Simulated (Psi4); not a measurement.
**C2F3Si (SMILES [C]#C[Si](F)(F)F) at UCCSD/cc-pVDZ**

Aim: the vertical ionisation energy of C2F3Si at UCCSD/cc-pVDZ, from 2 runs. 

The results are computed with Psi4 1.11.

1 further run of the same task is left out (set aside as unsound or not needed).

**1. The structure to begin with**

C2F3Si: 6 atoms, total charge 0, spin state doublet. As SMILES, `[C]#C[Si](F)(F)F`. The shape is that of a PBE0-D4/def2-TZVP optimisation.

Bond lengths: C1–C2 1.209 Å, C2–Si3 1.796 Å, Si3–F4 1.568 Å, Si3–F5 1.568 Å, Si3–F6 1.568 Å. Angles: C1–C2–Si3 180.0°, C2–Si3–F4 110.5°, C2–Si3–F5 110.4°, C2–Si3–F6 110.5°, F4–Si3–F5 108.5°, F4–Si3–F6 108.5°, F5–Si3–F6 108.5°.

**2. The energy at UCCSD/cc-pVDZ**

Contents of c2f3si.in:

```
memory 2200 mb

molecule molecule1 {
  0 2
  C     -0.330200    -2.361200     0.703200
  C     -0.165800    -1.214800     0.356500
  Si     0.078600     0.488400    -0.158600
  F     -1.011900     0.906200    -1.204900
  F      1.491100     0.664500    -0.816000
  F     -0.019800     1.452900     1.073600
  symmetry c1
}

set {
  basis           cc-pVDZ
  reference       uhf
  puream          true
  e_convergence   1e-09
  d_convergence   1e-08
  scf_type        pk
  num_frozen_docc 10
  maxiter         100
}

result, w = energy("ccsd", return_wfn=True)
print_variables()
```

On the command line:

```bash
$ psi4 c2f3si.in c2f3si.out -n 1
```

c2f3si.out:

```text
[...]
  Running in c1 symmetry.
[...]
  Nuclear repulsion =  286.699050461002571
[...]
  Multiplicity = 2
[...]
  Nalpha       = 27
  Nbeta        = 26
[...]
    Number of basis functions: 88
[...]
   @UHF iter   1:  -662.91049858132976   -1.29277e+00   5.90331e-03 ADIIS/DIIS
[...]
   @UHF iter  17:  -663.04080954315634   -2.72848e-12   7.59440e-09 DIIS
[...]
   @S^2 Observed:                1.182853618E+00
[...]
    Orbital Energies [Eh]
    ---------------------
    Alpha Occupied:
       1A    -68.957427     2A    -26.331646     3A    -26.331632
       4A    -26.331618     5A    -11.345484     6A    -11.260739
       7A     -6.292823     8A     -4.401440     9A     -4.401438
      10A     -4.400058    11A     -1.659132    12A     -1.627997
      13A     -1.627970    14A     -1.096999    15A     -0.857650
      16A     -0.764070    17A     -0.759307    18A     -0.759295
      19A     -0.705005    20A     -0.705000    21A     -0.681115
      22A     -0.677947    23A     -0.677931    24A     -0.661690
      25A     -0.605712    26A     -0.487145    27A     -0.487145
    Alpha Virtual:
[...]
  @UHF Final Energy:  -663.04080954315634
   => Energetics <=
    Nuclear Repulsion Energy =            286.6990504610025710
    One-Electron Energy =               -1490.4520232226229837
    Two-Electron Energy =                 540.7121632184640703
    Total Energy =                       -663.0408095431563424
  UHF NO Occupations:
  HONO-2 :   25  A 1.8868913
  HONO-1 :   26  A 1.8868905
[...]
 Multipole Moments:
 ------------------------------------------------------------------------------------
     Multipole            Electronic (a.u.)      Nuclear  (a.u.)        Total (a.u.)
 ------------------------------------------------------------------------------------
 L = 1.  Multiply by 2.5417464519 to convert [e a0] to [Debye]
 Dipole X            :          0.2008875           -0.3034592           -0.1025716
 Dipole Y            :          1.3996822           -2.1150673           -0.7153851
 Dipole Z            :         -0.4231744            0.6397464            0.2165720
 Magnitude           :                                                    0.7544536
[...]
      * MP2 total energy                      = -663.867283577815670
[...]
      * CCSD total energy                     = -663.906445616501060
[...]
```

It took 68 s on 1 thread of Intel Xeon 6975P-C (Granite Rapids), shared host; peak memory 0.6 GiB.

**3. The singlet cation**

Contents of run_ase.py:

```python
import numpy as np
from ase.calculators.psi4 import Psi4
from ase import Atoms

a = Atoms(['C', 'C', 'Si', 'F', 'F', 'F'], positions=[
    [-0.330200, -2.361200, 0.703200],
    [-0.165800, -1.214800, 0.356500],
    [0.078600, 0.488400, -0.158600],
    [-1.011900, 0.906200, -1.204900],
    [1.491100, 0.664500, -0.816000],
    [-0.019800, 1.452900, 1.073600],
])
calc = Psi4(atoms=a, method='ccsd', basis='cc-pVDZ', memory='2200MB', num_threads=1, charge=1, multiplicity=1, label='calc')
calc.psi4.set_options({'puream': True, 'e_convergence': 1e-09, 'd_convergence': 1e-08, 'scf_type': 'pk', 'num_frozen_docc': 10})
a.calc = calc

print(f'energy: {a.get_potential_energy():.6f} eV')
```

On the command line:

```bash
$ python run_ase.py
```

calc.dat:

```text
[...]
  Running in c1 symmetry.
[...]
  Nuclear repulsion =  286.699050461002571
[...]
  Multiplicity = 1
[...]
  Nalpha       = 26
  Nbeta        = 26
[...]
    Number of basis functions: 88
[...]
   @RHF iter   1:  -662.25541837881690   -6.37694e-01   7.18559e-03 ADIIS/DIIS
[...]
   @RHF iter  16:  -662.47952943085932    7.95808e-12   3.80259e-09 DIIS
[...]
    Orbital Energies [Eh]
    ---------------------
    Doubly Occupied:
       1A    -69.177964     2A    -26.515812     3A    -26.515800
       4A    -26.515781     5A    -11.761160     6A    -11.658608
       7A     -6.512136     8A     -4.620678     9A     -4.620677
      10A     -4.620405    11A     -1.839701    12A     -1.807718
      13A     -1.807690    14A     -1.406182    15A     -1.082189
      16A     -0.974334    17A     -0.937203    18A     -0.937192
      19A     -0.881443    20A     -0.881436    21A     -0.866188
      22A     -0.857631    23A     -0.857615    24A     -0.837973
      25A     -0.796974    26A     -0.796973
[...]
  @RHF Final Energy:  -662.47952943085932
   => Energetics <=
    Nuclear Repulsion Energy =            286.6990504610025710
    One-Electron Energy =               -1478.1822306504850530
    Two-Electron Energy =                 529.0036507586231664
    Total Energy =                       -662.4795294308593157
[...]
 Multipole Moments:
 ------------------------------------------------------------------------------------
     Multipole            Electronic (a.u.)      Nuclear  (a.u.)        Total (a.u.)
 ------------------------------------------------------------------------------------
 L = 1.  Multiply by 2.5417464519 to convert [e a0] to [Debye]
 Dipole X            :         -0.3244886           -0.3034592           -0.6279478
 Dipole Y            :         -2.2626575           -2.1150673           -4.3777248
 Dipole Z            :          0.6844815            0.6397464            1.3242279
 Magnitude           :                                                    4.6165325
[...]
      * MP2 total energy                      = -663.354728035929611
[...]
      * CCSD total energy                     = -663.382550990777531
```

Standard output:

```text
energy: -18051.558677 eV
```

Run time: 46 s. Hardware: 1 thread of Intel Xeon 6975P-C (Granite Rapids), shared host; peak memory 0.56 GiB.

**4. Outcome**

At UCCSD/cc-pVDZ, 10 core orbitals frozen:

| quantity | value |
| --- | --- |
| doublet C2F3Si: total energy | -663.90645 Eh |
| doublet C2F3Si: HOMO energy (Hartree–Fock orbitals) (highest over α and β) | -12.58 eV |
| doublet C2F3Si: LUMO energy (Hartree–Fock orbitals) (lowest over α and β) | 0.38 eV |
| doublet C2F3Si: correlation energy (10 core orbitals frozen) | -865.6 mEh |
| doublet C2F3Si: ⟨S²⟩ of the reference determinant | 1.183 |
| doublet C2F3Si: T1 diagnostic | 0.053 |
| singlet cation: total energy | -663.38255 Eh |
| singlet cation: HOMO energy (Hartree–Fock orbitals) | -21.69 eV |
| singlet cation: LUMO energy (Hartree–Fock orbitals) | -12.53 eV |
| singlet cation: HOMO–LUMO gap (Hartree–Fock orbitals) | 9.16 eV |
| singlet cation: correlation energy (10 core orbitals frozen) | -903.0 mEh |
| singlet cation: T1 diagnostic | 0.046 |
| vertical ionisation energy (to the singlet cation) | 14.256 eV |

In words: The vertical ionisation energy comes to 14.26 eV (1375 kJ/mol). Only the singlet of the ionised species was computed; a triplet could lie lower. ⟨S²⟩ (doublet C2F3Si) is 1.18 where a pure doublet has 0.75: the reference is spin-contaminated. The T1 diagnostic (doublet C2F3Si) of 0.053 is above the customary mark for such species, so a single reference may not serve. The T1 diagnostic (singlet cation) of 0.046 is above the customary mark for such species, so a single reference may not serve.
